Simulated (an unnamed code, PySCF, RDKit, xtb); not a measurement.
# Which structure has the formula CHFMgSi?, part 2 of 2

Task: start from the formula CHFMgSi, draw up candidate structures, narrow them down in stages, and characterise the one that lies lowest at 298.15 K.

xtb, the unnamed code and PySCF; isolated molecules.

### Step 11. c497ar at CCSD(T)/def2-TZVPP

Input file input.yaml:

```yaml
crystal:
  periodic: [false, false, false]
  atoms:
    - symbol: C
      position_ang: [-0.972592, 3.016196, -1.626027]
    - symbol: F
      position_ang: [-1.642471, 0.737450, 0.191540]
    - symbol: Mg
      position_ang: [1.057264, 3.073977, -1.716504]
    - symbol: Si
      position_ang: [-0.536162, 1.672670, -0.572798]
    - symbol: H
      position_ang: [-1.922558, 3.459840, -1.956382]
basis:
  gaussian: {orbitals: def2-TZVPP}
total_charge: 0
correlation: {method: ccsd_t, frozen_orbitals: {Mg: 1, H: 0, F: 1, Si: 5, C: 1}}
```

The run is started by

```bash
$ dft run input.yaml --threads 1 --pin off --max-ram 2610MiB --events-out events.jsonl --progress --plain --runs-dir runs
```

Log, shortened:

```text
Warning: RAYON_NUM_THREADS=1 ignored (pool sized by the plan → 1); use --threads N
Functional definition: HF
  name "HF"
[...]
1005 factors; integrals over basis functions are off by at most 8.9e-4 eV
[...]
mean field -17046.12397694 eV, -626.4335018748 hartree, gradient 2.4e-6 eV, S^2 0.000000; 0 other end points of the search recorded, 0 dependent functions left out; unrestricted orbitals would lower it
8 core orbitals not correlated: weight in the atoms' cores, before any rotation towards them, 1.000 or more for the frozen orbitals, at most 0.000 for the correlated occupied ones
reference -17046.12397694 eV, -626.4335018748 hartree; 13, 13 occupied and 129, 129 virtual orbitals, 1005 factors
second order -19.86948923 eV of doubles, -0.00000000 eV of singles
cycle   1  -19.60930460 eV  change    2.6e-1 eV  update   1.3e-1
[...]
cycle  12  -20.21835356 eV  change    8.6e-6 eV  update   3.0e-5
perturbative correction -0.87136134 eV, -0.0320219387 hartree
Total energy: -17067.21369185 eV, -627.2085346026 hartree
```

It took 64 s on 1 thread of Arm Neoverse V1, shared host; peak memory 1.1 GiB.

For c784a, c497ar, c841ar the log finds that unrestricted Hartree-Fock orbitals lie lower, a sign to watch the closed-shell reference there.

### Step 12. Free energies and the winner

Energies in kcal/mol from c784a; G adds the thermal terms to the CCSD(T)/def2-TZVPP energy. The columns left of the relaxed level are at the tight-binding geometries, except for labels with r, relaxed at the screening level.

```
 label               SMILES     spin  r2SCAN-D4/def2-SVP  PBE0-D3(BJ)/def2-SVP  HF/def2-TZVPP  MP2/def2-TZVPP  CCSD(T)/def2-TZVPP     G  share at equilibrium     T1
 c784a  [F][Mg]1[CH][Si]1 ‡  singlet                 0.0                   0.0            0.0             0.0                 0.0   0.0               100.0 %  0.014
c497ar     F[Si]1=[CH][Mg]1  singlet                18.2                  35.5           39.2            32.9                32.3  33.5               < 0.1 %  0.021
c841ar     [F][Mg][C]#[SiH]  singlet                27.4                  47.0           50.6            44.7                43.1  40.6               < 0.1 %  0.023
```

‡ marks the bonded skeleton alone, with all bonds drawn single: no Lewis structure was assigned that passes a check against the bond lengths.

Lowest found: c784a, `[F][Mg]1[CH][Si]1` ‡, a singlet of point group Cs. Bond lengths: C1–Mg3 2.137 Å, F2–Mg3 1.761 Å, C1–Si4 1.671 Å, C1–H5 1.096 Å. Angles: C1–Mg3–F2 165.8°, Mg3–C1–Si4 92.3°, Mg3–C1–H5 106.2°, Si4–C1–H5 161.5°.

```xyz
5

C    -1.1501    3.1469   -1.8666
F    -0.2145    0.1874    0.4425
Mg   -0.4903    1.6642   -0.4759
Si   -0.1974    4.3263   -1.1647
H    -1.8584    2.6450   -2.5357
```

‡ marks the bonded skeleton alone, with all bonds drawn single: no Lewis structure was assigned that passes a check against the bond lengths.

### Step 13. Density, orbitals and dipole (PBE0/def2-TZVPD)

Input file input.yaml:

```yaml
crystal:
  periodic: [false, false, false]
  atoms:
    - {symbol: C, position_ang: [-1.150135, 3.146934, -1.866559]}
    - {symbol: F, position_ang: [-0.214464, 0.187402, 0.442503]}
    - {symbol: Mg, position_ang: [-0.490330, 1.664237, -0.475946]}
    - {symbol: Si, position_ang: [-0.197374, 4.326304, -1.164744]}
    - {symbol: H, position_ang: [-1.858363, 2.645020, -2.535664]}
basis:
  gaussian:
    orbitals: def2-TZVPD
hamiltonian:
  xc: {name: PBE0}
output: {forces: true, orbitals: {seedname: orbitals}}
```

The run is started by

```bash
$ dft run input.yaml --threads 1 --pin off --max-ram 2610MiB --events-out events.jsonl --progress --plain --runs-dir runs
```

Log, shortened:

```text
Warning: RAYON_NUM_THREADS=1 ignored (pool sized by the plan → 1); use --threads N
Functional definition: PBE0
  name "PBE0"
[...]
1026 factors; their error is unknown
[...]
mean field -17083.93700633 eV, -627.8231050741 hartree, gradient 1.9e-5 eV, S^2 0.000000; 0 other end points of the search recorded, 0 dependent functions left out
[...]
reference -17083.93704568 eV, -627.8231065202 hartree; 21, 21 occupied and 143, 143 virtual orbitals, 1026 factors
Total energy: -17083.93704568 eV, -627.8231065202 hartree
Atom 0 at    -1.150135     3.146934    -1.866559 Å, force     0.086746     0.152090     0.046356 eV/Å
Atom 1 at    -0.214464     0.187402     0.442503 Å, force    -0.017064     0.113332    -0.065432 eV/Å
Atom 2 at    -0.490330     1.664237    -0.475946 Å, force    -0.022898     0.019673    -0.035811 eV/Å
Atom 3 at    -0.197374     4.326304    -1.164744 Å, force    -0.276515    -0.408132    -0.177783 eV/Å
Atom 4 at    -1.858363     2.645020    -2.535664 Å, force     0.229730     0.123036     0.232670 eV/Å
Dipole moment:    -0.100792     0.324032    -0.250747 e Å
```

Run time: 6.6 s. Hardware: 1 thread of Arm Neoverse V1, shared host.

### Step 14. Frequencies after a tight-binding relaxation (GFN2-xTB)

Input file start.xyz:

```xyz
5
c784a
C     -1.150135     3.146934    -1.866559
F     -0.214464     0.187402     0.442503
Mg    -0.490330     1.664237    -0.475946
Si    -0.197374     4.326304    -1.164744
H     -1.858363     2.645020    -2.535664
```

The run is started by

```bash
$ xtb start.xyz --gfn 2 --ohess tight
```

Log, shortened:

```text
* xtb version 6.7.1
[...]
          :  # basis functions                  29          :
[...]
          :  # electrons                        18          :
[...]
          :  Hamiltonian                  GFN2-xTB          :
[...]
          :  net charge                          0          :
          :  unpaired electrons                  0          :
[...]
   *** convergence criteria satisfied after 24 iterations ***
[...]
   *** GEOMETRY OPTIMIZATION CONVERGED AFTER 23 ITERATIONS ***
[...]
   *** convergence criteria satisfied after 3 iterations ***
[...]
         ::                     SUMMARY                     ::
         :::::::::::::::::::::::::::::::::::::::::::::::::::::
         :: total energy              -9.636234963067 Eh    ::
         :: gradient norm              0.000238411880 Eh/a0 ::
         :: HOMO-LUMO gap              1.861828042243 eV    ::
         ::.................................................::
         :: SCC energy                -9.702198767690 Eh    ::
         :: -> isotropic ES            0.090267857970 Eh    ::
         :: -> anisotropic ES          0.001148156110 Eh    ::
         :: -> anisotropic XC         -0.014504850861 Eh    ::
         :: -> dispersion             -0.002743695398 Eh    ::
         :: repulsion energy           0.065963804623 Eh    ::
         :: add. restraining           0.000000000000 Eh    ::
         :: total charge               0.000000000000 e     ::
         :::::::::::::::::::::::::::::::::::::::::::::::::::::
[...]
         9        2.0000           -0.3233145              -8.7978 (HOMO)
        10                         -0.2548937              -6.9360 (LUMO)
[...]
     #   Z          covCN         q      C6AA      α(0)
     1   6          2.614    -0.301    36.404     9.868
     2   9          0.639    -0.492    14.766     4.535
     3  12          2.261     0.378   107.370    24.159
     4  14          1.707     0.358   186.698    29.045
     5   1          0.926     0.057     2.229     2.335
[...]
          | TOTAL ENERGY               -9.636234963040 Eh   |
          | TOTAL ENTHALPY             -9.614450113473 Eh   |
          | TOTAL FREE ENERGY          -9.651791323534 Eh   |
          | GRADIENT NORM               0.000238383484 Eh/α |
[...]
```

### Step 15. Electronic excitations (TD-PBE0/def2-SVPD)

An in-house driver calls PySCF's response routines at TD-PBE0/def2-SVPD; it has no typed input.

Log:

```text
coarse grid: 6040 points
cycle   1  E = -627.2748043799  dE =  1.630e-01  |g| = 8.108e-01  |ddm| = 2.813e+00
cycle   2  E = -626.6784753753  dE =  5.963e-01  |g| = 1.723e+00  |ddm| = 2.073e+00
cycle   3  E = -627.4187770333  dE = -7.403e-01  |g| = 1.382e-01  |ddm| = 1.477e+00
cycle   4  E = -627.4214349317  dE = -2.658e-03  |g| = 1.325e-01  |ddm| = 3.213e-01
cycle   5  E = -627.4267659826  dE = -5.331e-03  |g| = 2.772e-02  |ddm| = 1.286e-01
cycle   6  E = -627.4269793486  dE = -2.134e-04  |g| = 3.839e-03  |ddm| = 3.965e-02
cycle   7  E = -627.4269849946  dE = -5.646e-06  |g| = 8.387e-04  |ddm| = 6.191e-03
final grid: 51640 points
cycle   8  E = -627.4969872309  dE = -7.041e-06  |g| = 4.192e-03  |ddm| = 2.161e-02
cycle   9  E = -627.4969673338  dE =  1.990e-05  |g| = 8.914e-03  |ddm| = 1.298e-02
cycle  10  E = -627.4969921670  dE = -2.483e-05  |g| = 9.798e-04  |ddm| = 8.820e-03
cycle  11  E = -627.4969925440  dE = -3.770e-07  |g| = 1.885e-04  |ddm| = 1.585e-03
cycle  12  E = -627.4969925503  dE = -6.231e-09  |g| = 8.520e-05  |ddm| = 1.723e-04
cycle  13  E = -627.4969925517  dE = -1.490e-09  |g| = 1.382e-05  |ddm| = 9.052e-05
cycle  14  E = -627.4969925518  dE = -6.708e-11  |g| = 1.375e-06  |ddm| = 2.189e-05
converged SCF energy = -627.4969925518

Static polarisability (au): isotropic 64.751, principal 54.159 61.855 78.239

Singlet excitations
state   eV       nm        f      main configurations
  1   3.1393    394.9   0.00003   H->L 0.99
  2   4.3223    286.8   0.01135   H-1->L 0.62, H->L+2 0.30
  3   4.6197    268.4   0.04785   H->L+1 0.99
  4   4.8441    255.9   0.03077   H-2->L 0.40, H-1->L 0.30, H->L+2 0.27
  5   5.2417    236.5   0.01040   H-1->L+2 0.86, H-2->L+2 0.13
  6   5.6474    219.5   0.03107   H-1->L+1 0.77, H->L+3 0.16
  7   6.1068    203.0   0.00678   H->L+3 0.46, H-2->L+1 0.39
  8   6.1927    200.2   0.02497   H-2->L+2 0.74, H->L+4 0.10, H-1->L+2 0.09

Triplet excitations (Tamm-Dancoff, eV): 2.7190 3.1252 3.3211
```

The roots found:

```
excited state  energy (eV)  strength
            1        3.139    0.0000
            2        4.322    0.0114
            3        4.620    0.0478
            4        4.844    0.0308
            5        5.242    0.0104
            6        5.647    0.0311
            7        6.107    0.0068
            8        6.193    0.0250
```

### Step 16. NMR shieldings (GIAO PBE0/pcSseg-1)

An in-house driver calls PySCF's response routines at GIAO PBE0/pcSseg-1; it has no typed input.

Log:

```text
coarse grid: 6040 points
cycle   1  E = -627.5181389619  dE =  2.037e-01  |g| = 8.742e-01  |ddm| = 2.356e+00
cycle   2  E = -626.9619011931  dE =  5.562e-01  |g| = 1.715e+00  |ddm| = 1.856e+00
cycle   3  E = -627.6647054732  dE = -7.028e-01  |g| = 1.920e-01  |ddm| = 1.471e+00
cycle   4  E = -627.6733234298  dE = -8.618e-03  |g| = 1.408e-01  |ddm| = 3.459e-01
cycle   5  E = -627.6786663787  dE = -5.343e-03  |g| = 2.747e-02  |ddm| = 1.084e-01
cycle   6  E = -627.6788731416  dE = -2.068e-04  |g| = 4.442e-03  |ddm| = 3.427e-02
cycle   7  E = -627.6788792813  dE = -6.140e-06  |g| = 6.800e-04  |ddm| = 4.960e-03
final grid: 51640 points
cycle   8  E = -627.7080190741  dE = -1.036e-05  |g| = 4.530e-03  |ddm| = 9.434e-03
cycle   9  E = -627.7080019256  dE =  1.715e-05  |g| = 8.541e-03  |ddm| = 9.366e-03
cycle  10  E = -627.7080230422  dE = -2.112e-05  |g| = 1.593e-03  |ddm| = 7.803e-03
cycle  11  E = -627.7080238037  dE = -7.615e-07  |g| = 2.880e-04  |ddm| = 1.834e-03
cycle  12  E = -627.7080238184  dE = -1.468e-08  |g| = 7.231e-05  |ddm| = 2.121e-04
cycle  13  E = -627.7080238193  dE = -9.090e-10  |g| = 1.964e-05  |ddm| = 8.114e-05
converged SCF energy = -627.7080238193

GIAO shielding tensors (ppm)
atom      isotropic    diamagn.    paramagn.     s11        s22        s33       span
  0 C       49.320     267.455    -218.135    -73.663    -72.528    294.152    367.816
  1 F      380.071     476.347     -96.275    296.343    358.679    485.192    188.849
  2 Mg     489.328     714.694    -225.366    360.752    404.458    702.772    342.020
  3 Si     272.098     879.843    -607.745    -69.461     61.963    823.791    893.251
  4 H       29.076      30.616      -1.540     20.879     22.480     43.868     22.989
```

Isotropic shieldings (absolute, not shifts):

```
atoms  shielding (ppm)
   C1             49.3
   F2            380.1
  Mg3            489.3
  Si4            272.1
   H5            29.08
```

### Step 17. The cation at the same geometry (PBE0/def2-TZVPD)

input.yaml, as its differences from that of step 13:

```diff
@@ -11,4 +11,7 @@
     orbitals: def2-TZVPD
+total_charge: 1
 hamiltonian:
   xc: {name: PBE0}
-output: {forces: true, orbitals: {seedname: orbitals}}
+magnetization:
+  spin_polarized: true
+  initial_magnetization: 1
```

The run is started by

```bash
$ dft run input.yaml --threads 1 --pin off --max-ram 2610MiB --events-out events.jsonl --progress --plain --runs-dir runs
```

Log:

```text
Warning: RAYON_NUM_THREADS=1 ignored (pool sized by the plan → 1); use --threads N
Functional definition: PBE0
  name "PBE0"
  parameter a = 0.25
  parameter kappa = 0.804
  parameter beta = 0.06672455060314922
  exchange = (1 - a)*pbe_x(kappa = kappa, mu = beta*pi^2/3) + a*exact_x
  correlation = pbe_c(beta = beta)
1026 factors; their error is unknown
mean field evaluation 1: about -17044.5957 eV, gradient 8.4e1 eV
mean field evaluation 2: about -16689.0854 eV, gradient 2.0e2 eV
mean field evaluation 4: about -17055.9667 eV, gradient 5.8e1 eV
mean field evaluation 8: about -17074.8015 eV, gradient 1.3e0 eV
mean field evaluation 16: about -17074.8606 eV, gradient 4.1e-3 eV
mean field evaluation 32: about -17074.8504 eV, gradient 9.4e-1 eV
mean field -17074.86061381 eV, -627.4895538011 hartree, gradient 2.6e-5 eV, S^2 0.754889; 4 other end points of the search recorded, 0 dependent functions left out
reference -17074.86065457 eV, -627.4895552993 hartree; 21, 20 occupied and 143, 144 virtual orbitals, 1026 factors
Total energy: -17074.86065457 eV, -627.4895552993 hartree
```

Run time: 17 s. Hardware: 1 thread of Arm Neoverse V1, shared host.

Difference from the parent: 9.08 eV.

### Step 18. The anion at the same geometry (PBE0/def2-TZVPD)

input.yaml, as its differences from that of step 17:

```diff
@@ -1 +1,4 @@
+basis:
+  gaussian:
+    orbitals: def2-TZVPD
 crystal:
@@ -8,8 +11,2 @@
     - {symbol: H, position_ang: [-1.858363, 2.645020, -2.535664]}
-basis:
-  gaussian:
-    orbitals: def2-TZVPD
-total_charge: 1
-hamiltonian:
-  xc: {name: PBE0}
 magnetization:
@@ -17 +14,6 @@
   initial_magnetization: 1
+scf:
+  lower_state_search: "off"
+hamiltonian:
+  xc: pbe0
+total_charge: -1
```

The run is started by

```bash
$ dft run input.yaml --threads 1 --pin off --max-ram 2610MiB --events-out events.jsonl --progress --plain --runs-dir runs
```

Log, shortened:

```text
Warning: RAYON_NUM_THREADS=1 ignored (pool sized by the plan → 1); use --threads N
Functional definition: PBE0
  name "PBE0"
[...]
1026 factors; their error is unknown
[...]
mean field -17084.53675930 eV, -627.8451455893 hartree, gradient 4.5e-6 eV, S^2 0.756879; 0 other end points of the search recorded, 0 dependent functions left out
reference -17084.53680578 eV, -627.8451472974 hartree; 22, 21 occupied and 142, 143 virtual orbitals, 1026 factors
Total energy: -17084.53680578 eV, -627.8451472974 hartree
Checks for a lower state left out: stability, starts, cluster_reference, orbital_swaps, neighbouring_geometries, increment
```

Wall time 8.1 s (1 thread of Arm Neoverse V1, shared host).

Parent less the species with the added electron: 0.60 eV.

### Step 19. The triplet at the same geometry (PBE0/def2-TZVPD)

input.yaml, as its differences from that of step 18:

```diff
@@ -1,4 +1 @@
-basis:
-  gaussian:
-    orbitals: def2-TZVPD
 crystal:
@@ -11,9 +8,9 @@
     - {symbol: H, position_ang: [-1.858363, 2.645020, -2.535664]}
+basis:
+  gaussian:
+    orbitals: def2-TZVPD
 magnetization:
   spin_polarized: true
-  initial_magnetization: 1
-scf:
-  lower_state_search: "off"
+  initial_magnetization: 2
 hamiltonian:
-  xc: pbe0
-total_charge: -1
+  xc: {name: PBE0}
```

The run is started by

```bash
$ dft run input.yaml --threads 1 --pin off --max-ram 2610MiB --events-out events.jsonl --progress --plain --runs-dir runs
```

Log:

```text
Warning: RAYON_NUM_THREADS=1 ignored (pool sized by the plan → 1); use --threads N
Functional definition: PBE0
  name "PBE0"
  parameter a = 0.25
  parameter kappa = 0.804
  parameter beta = 0.06672455060314922
  exchange = (1 - a)*pbe_x(kappa = kappa, mu = beta*pi^2/3) + a*exact_x
  correlation = pbe_c(beta = beta)
1026 factors; their error is unknown
mean field evaluation 1: about -17065.2906 eV, gradient 5.7e1 eV
mean field evaluation 2: about -16996.7499 eV, gradient 1.1e2 eV
mean field evaluation 4: about -17079.6342 eV, gradient 1.3e1 eV
mean field evaluation 8: about -17080.6780 eV, gradient 5.6e-1 eV
mean field evaluation 16: about -17080.7657 eV, gradient 2.8e-2 eV
mean field evaluation 32: about -17081.2850 eV, gradient 2.2e-5 eV
mean field -17081.28497843 eV, -627.7256448464 hartree, gradient 2.5e-6 eV, S^2 2.012157; 6 other end points of the search recorded, 0 dependent functions left out
reference -17081.28502036 eV, -627.7256463875 hartree; 22, 20 occupied and 142, 144 virtual orbitals, 1026 factors
Total energy: -17081.28502036 eV, -627.7256463875 hartree
```

Wall time 35 s (1 thread of Arm Neoverse V1, shared host); peak memory 0.55 GiB.

It lies 2.65 eV above the singlet.

### Step 20. Stability of the closed-shell solution (PBE0/def2-SVP)

Input file mol.xyz:

```xyz
5
CHFMgSi
C     -1.150135     3.146934    -1.866559
F     -0.214464     0.187402     0.442503
Mg    -0.490330     1.664237    -0.475946
Si    -0.197374     4.326304    -1.164744
H     -1.858363     2.645020    -2.535664
```

Input file input.py:

```python
# [F][Mg-]1[CH]=[Si+]1
from pyscf import gto, dft

mol = gto.M(
    atom='mol.xyz',
    verbose=3,
    max_memory=1860,
    spin=0,
    charge=0,
    basis='def2-svp',
)

myscf = dft.RKS(mol)
myscf.xc = 'pbe0'
myscf = myscf.density_fit(auxbasis='def2-universal-jkfit')
myscf.grids.level = 3
myscf.max_cycle = 100
myscf.kernel()
if not myscf.converged:
    myscf = myscf.newton().run(myscf.mo_coeff, myscf.mo_occ)

e_tot = myscf.e_tot
print(f'total energy: {e_tot:.8f} hartree')
mo_i, mo_e, stable_i, stable_e = myscf.stability(internal=True, external=True, return_status=True)
print('stable: internal', stable_i, 'external', stable_e)
```

The run is started by

```bash
$ OMP_NUM_THREADS=1 python input.py
```

Log:

```text
converged SCF energy = -627.482829869036
total energy: -627.48282987 hartree
<class 'pyscf.df.df_jk.DFRKS'> wavefunction is stable in the internal stability analysis
<class 'pyscf.df.df_jk.DFRKS'> wavefunction is stable in the real -> complex stability analysis
<class 'pyscf.df.df_jk.DFRKS'> wavefunction is stable in the RHF/RKS -> UHF/UKS stability analysis
stable: internal True external True
```

### Step 21. Outcome

The summary covers parts 1 to 2.

| quantity | value |
| --- | --- |
| lowest structure found | [F][Mg]1[CH][Si]1 ‡, singlet, Cs |
| next finalist | F[Si]1=[CH][Mg]1, singlet, 33.5 kcal/mol higher in G |
| share at equilibrium, among the finalists | 100.0 % |
| funnel | 27 starts, 15 minima at GFN2-xTB, 8 screening runs, 2 rescued, 3 relaxed, 3 ranked |
| harmonic wavenumbers, lowest and highest (PBE0-D3(BJ)/def2-SVP) | 120 and 3228 cm⁻¹ |
| rotational constants, same geometry | 0.6962, 0.06602, 0.0603 cm⁻¹ |
| dipole moment (PBE0/def2-TZVPD) | 2.03 D |
| HOMO energy (PBE0/def2-TZVPD) | -7.10 eV |
| LUMO energy (PBE0/def2-TZVPD) | -2.29 eV |
| HOMO–LUMO gap (PBE0/def2-TZVPD) | 4.81 eV |
| lowest excitation (TD-PBE0/def2-SVPD) | 3.14 eV (f = 0.000) |
| strongest of the states computed, same level | 4.62 eV (f = 0.048) |
| lowest triplet excitation, same level, Tamm-Dancoff | 2.72 eV |
| vertical ionisation energy | 9.08 eV |
| vertical electron affinity | 0.60 eV |
| vertical triplet less singlet | +2.65 eV |

In words: `[F][Mg]1[CH][Si]1` ‡ comes out lowest. Among the finalists first place is clear (33.5 kcal/mol); structures outside the list aren't covered. r2SCAN-D4/def2-SVP, PBE0-D3(BJ)/def2-SVP, HF/def2-TZVPP and MP2/def2-TZVPP already put its bonding pattern lowest among the structures in one piece. A large T1 diagnostic among the finalists warns that one reference determinant may not suffice. It concerns: the finalist F[Si]1=[CH][Mg]1 (singlet); the finalist [F][Mg][C]#[SiH] (singlet). The search is not exhaustive (a finite list of starts, one conformer a finalist), so a lower isomer can't be ruled out. Bonds to the alkali or alkaline-earth atom are largely ionic, and its place along soft bends is ill-defined.

‡ marks the bonded skeleton alone, with all bonds drawn single: no Lewis structure was assigned that passes a check against the bond lengths.
